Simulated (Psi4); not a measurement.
# HfH4O4 (SMILES O[Hf](O)(O)O) at HSE06/def2-SVP (core potential)

What is the vertical singlet–triplet gap of HfH4O4 at HSE06/def2-SVP (core potential)? 

The calculation is run with Psi4 1.11.

## (1) Starting point

HfH4O4: 9 atoms, total charge 0, spin state singlet. SMILES: `O[Hf](O)(O)O`. Geometry: relaxed at PBE0-D4/def2-TZVP. This is one conformer, not always the lowest.

Bond lengths: O1–Hf2 1.935 Å, Hf2–O3 1.935 Å, Hf2–O4 1.935 Å, Hf2–O5 1.935 Å, O1–H6 0.951 Å, O3–H7 0.951 Å, O4–H8 0.951 Å, O5–H9 0.951 Å. Angles: O1–Hf2–O3 109.7°, O1–Hf2–O4 109.3°, O1–Hf2–O5 109.3°, O3–Hf2–O4 109.3°, O3–Hf2–O5 109.3°, O4–Hf2–O5 109.7°, Hf2–O1–H6 155.7°, Hf2–O3–H7 155.6°, Hf2–O4–H8 155.7°, Hf2–O5–H9 155.6°.

## (2) Energy and gradient at HSE06/def2-SVP (core potential)

job.dat

```
memory 2.2 GB

molecule mol {
  0 1
  O
  Hf 1 R2
  O 2 R3 1 A3
  O 2 R4 1 A4 3 D4
  O 2 R5 1 A5 4 D5
  H 1 R6 2 A6 3 D6
  H 3 R7 2 A7 1 D7
  H 4 R8 2 A8 1 D8
  H 5 R9 2 A9 1 D9

  R2 = 1.934836
  R3 = 1.934844
  A3 = 109.72882
  R4 = 1.934846
  A4 = 109.34389
  D4 = 119.92069
  R5 = 1.934852
  A5 = 109.34144
  D5 = 120.15769
  R6 = 0.950876
  A6 = 155.65261
  D6 = -99.00518
  R7 = 0.950883
  A7 = 155.64124
  D7 = -99.07291
  R8 = 0.95088
  A8 = 155.65326
  D8 = -141.01142
  R9 = 0.950879
  A9 = 155.63379
  D9 = -20.81999
  symmetry c1
}

set {
  basis                def2-SVP
  puream               true
  e_convergence        1e-09
  d_convergence        1e-08
  scf_type             pk
  dft_radial_points    99
  dft_spherical_points 590
}

e, wfn = gradient("hse06", return_wfn=True)
oeprop(wfn, "MAYER_INDICES", "WIBERG_LOWDIN_INDICES", "DIPOLE", title="HSE06")
```

Launch:

```console
$ psi4 -i job.dat -o job.out -n 1
```

job.out:

```text
[...]
    !!!  WARNING: ECP capability is in beta. Please check occupations closely.  !!!
[...]
  Running in c1 symmetry.
[...]
  Nuclear repulsion =  209.799067473132112
[...]
  Multiplicity = 1
[...]
  Nalpha       = 24
  Nbeta        = 24
[...]
    Number of basis functions: 108
[...]
   @RKS iter   1:  -350.32473845590386   -6.16718e-01   1.27222e-02 ADIIS/DIIS
[...]
   @RKS iter  11:  -351.03847030547797   -7.50333e-12   3.81565e-09 DIIS
[...]
    Orbital Energies [Eh]
    ---------------------
    Doubly Occupied:
       1A    -19.167656     2A    -19.167541     3A    -19.167539
       4A    -19.167535     5A     -2.467731     6A     -1.313310
       7A     -1.313307     8A     -1.313164     9A     -0.946826
      10A     -0.930870    11A     -0.930512    12A     -0.930506
      13A     -0.491901    14A     -0.473901    15A     -0.473897
      16A     -0.473715    17A     -0.338230    18A     -0.336517
      19A     -0.312628    20A     -0.312623    21A     -0.311633
      22A     -0.294485    23A     -0.289824    24A     -0.289821
[...]
  @RKS Final Energy:  -351.03847030547797
   => Energetics <=
    Nuclear Repulsion Energy =            209.7990674731321121
    One-Electron Energy =                -915.9570093075950581
    Two-Electron Energy =                 387.5326914245617331
    DFT Exchange-Correlation Energy =     -32.4132198955767947
    Empirical Dispersion Energy =           0.0000000000000000
    VV10 Nonlocal Energy =                  0.0000000000000000
    Total Energy =                       -351.0384703054779720
[...]
  -Total Gradient:
     Atom            X                  Y                   Z
    ------   -----------------  -----------------  -----------------
       1        0.000360168216    -0.000006899375    -0.000962664676
       2       -0.000003318293    -0.000005062962    -0.000002640795
       3       -0.000356710317    -0.000903372560     0.000316367957
       4        0.000781932804     0.000251860653     0.000615651818
       5       -0.000784160774     0.000666755042     0.000027637195
       6       -0.000904883310    -0.000167422816     0.004745670990
       7        0.000902572905     0.004405132150    -0.001758306448
       8       -0.003973523156    -0.001599381432    -0.002229799925
       9        0.003977524796    -0.002641590029    -0.000751910289
[...]
 Multipole Moments:
 ------------------------------------------------------------------------------------
     Multipole            Electronic (a.u.)      Nuclear  (a.u.)        Total (a.u.)
 ------------------------------------------------------------------------------------
 L = 1.  Multiply by 2.5417464519 to convert [e a0] to [Debye]
 Dipole X            :          0.0002905           -0.0003780           -0.0000875
 Dipole Y            :          0.0001944           -0.0005161           -0.0003217
 Dipole Z            :          0.0000570           -0.0003335           -0.0002765
 Magnitude           :                                                    0.0004331
[...]
```

It took 84 s on 1 thread of Intel Xeon Platinum 8259CL at 2.50GHz (Skylake/Cascade Lake), shared host; peak memory 1.2 GiB.

## (3) The triplet at the same level

h4hfo4.xyz

```xyz
9
H4HfO4
O     -0.465480     0.093230     1.875660
Hf    -0.000030    -0.000030    -0.000040
O      1.882280     0.386640    -0.225910
O     -0.373310    -1.778130    -0.665360
O     -1.043620     1.298150    -0.984570
H     -0.650000    -0.255480     2.740830
H      2.637200     0.928630    -0.427210
H     -0.213580    -2.562040    -1.179310
H     -1.773460     1.889040    -1.134080
```

h4hfo4.py

```python
import psi4

psi4.set_memory(2200000000)
psi4.set_num_threads(1)
psi4.core.set_output_file('psi4.out', False)

with open('h4hfo4.xyz') as f:
    atoms = ''.join(f.readlines()[2:])
mol = psi4.geometry('0 3\n' + atoms + 'symmetry c1\nno_reorient\nno_com')

psi4.set_options({
    'basis': 'def2-SVP',
    'reference': 'uks',
    'puream': True,
    'e_convergence': 1e-09,
    'd_convergence': 1e-08,
    'scf_type': 'pk',
    'dft_radial_points': 99,
    'dft_spherical_points': 590,
    'maxiter': 100,
})

result, w = psi4.gradient("HSE06", molecule=mol, return_wfn=True)
print('gradient / Eh bohr^-1')
print(result.np.round(6))
print(f'energy = {w.energy():.10f} Eh')
```

Launch:

```console
$ python h4hfo4.py
```

psi4.out:

```text
[...]
  Running in c1 symmetry.
[...]
  Nuclear repulsion =  209.799067165446104
[...]
  Multiplicity = 3
[...]
  Nalpha       = 25
  Nbeta        = 23
[...]
    Number of basis functions: 108
[...]
   @UKS iter   1:  -350.13884295922236   -4.29049e-01   1.13799e-02 ADIIS/DIIS
[...]
   @UKS iter  46:  -350.77663397431718   -3.24007e-12   6.06820e-09 DIIS
[...]
   @S^2 Observed:                2.012257672E+00
[...]
    Orbital Energies [Eh]
    ---------------------
    Alpha Occupied:
       1A    -19.241276     2A    -19.241207     3A    -19.238477
       4A    -19.238387     5A     -2.512151     6A     -1.358284
       7A     -1.358009     8A     -1.357273     9A     -1.015386
      10A     -0.999648    11A     -0.998621    12A     -0.996981
      13A     -0.549608    14A     -0.533027    15A     -0.531855
      16A     -0.530851    17A     -0.410553    18A     -0.402284
      19A     -0.385822    20A     -0.380534    21A     -0.372648
      22A     -0.370757    23A     -0.356916    24A     -0.356332
      25A     -0.053118
    Alpha Virtual:
[...]
  @UKS Final Energy:  -350.77663397431718
   => Energetics <=
    Nuclear Repulsion Energy =            209.7990671654461039
    One-Electron Energy =                -913.2014128042975472
    Two-Electron Energy =                 384.8664001746317922
    DFT Exchange-Correlation Energy =     -32.2406885100974989
    Empirical Dispersion Energy =           0.0000000000000000
    VV10 Nonlocal Energy =                  0.0000000000000000
    Total Energy =                       -350.7766339743171784
[...]
 Multipole Moments:
 ------------------------------------------------------------------------------------
     Multipole            Electronic (a.u.)      Nuclear  (a.u.)        Total (a.u.)
 ------------------------------------------------------------------------------------
 L = 1.  Multiply by 2.5417464519 to convert [e a0] to [Debye]
 Dipole X            :         -0.0091818           -0.0023433           -0.0115251
 Dipole Y            :         -0.0018550           -0.0020598           -0.0039148
 Dipole Z            :         -0.0099195           -0.0031936           -0.0131132
 Magnitude           :                                                    0.0178916
[...]
  -Total Gradient:
     Atom            X                  Y                   Z
    ------   -----------------  -----------------  -----------------
       1       -0.000321620829    -0.009286954082    -0.002150889152
       2        0.004962143629     0.001643806847     0.005741177671
       3       -0.004534148570     0.007650800883    -0.003485607578
       4        0.003475720953     0.000513456880    -0.004129507468
       5       -0.004428335037    -0.000809424132     0.003034284526
       6        0.003976319672     0.006923258591    -0.016793979903
       7       -0.014687469414    -0.010552765519     0.004329877804
       8       -0.002157436768     0.014733185093     0.009831271873
       9        0.013713031115    -0.010815365963     0.003621249966
[...]
```

On the terminal:

```text
gradient / Eh bohr^-1
[[-0.000322 -0.009287 -0.002151]
 [ 0.004962  0.001644  0.005741]
 [-0.004534  0.007651 -0.003486]
 [ 0.003476  0.000513 -0.00413 ]
 [-0.004428 -0.000809  0.003034]
 [ 0.003976  0.006923 -0.016794]
 [-0.014687 -0.010553  0.00433 ]
 [-0.002157  0.014733  0.009831]
 [ 0.013713 -0.010815  0.003621]]
energy = -350.7766339743 Eh
```

It took 4.9 min on 1 thread of Intel Xeon Platinum 8259CL at 2.50GHz (Skylake/Cascade Lake), shared host; peak memory 1.2 GiB.

## (4) What came out

At HSE06/def2-SVP (core potential):

| quantity | value |
| --- | --- |
| singlet: total energy | -351.03847 Eh |
| singlet: dipole moment | 0.00 D |
| singlet: HOMO energy | -7.89 eV |
| singlet: LUMO energy | -0.11 eV |
| singlet: HOMO–LUMO gap | 7.77 eV |
| singlet: largest force on an atom | 0.249 eV/Å |
| triplet: total energy | -350.77663 Eh |
| triplet: dipole moment | 0.05 D |
| triplet: HOMO energy (highest over α and β) | -1.45 eV |
| triplet: ⟨S²⟩ | 2.012 |
| triplet: largest force on an atom | 0.956 eV/Å |
| vertical energy of the triplet above the singlet | 7.125 eV |

In words: At this shape the triplet lies 7.12 eV (687 kJ/mol) above the singlet.
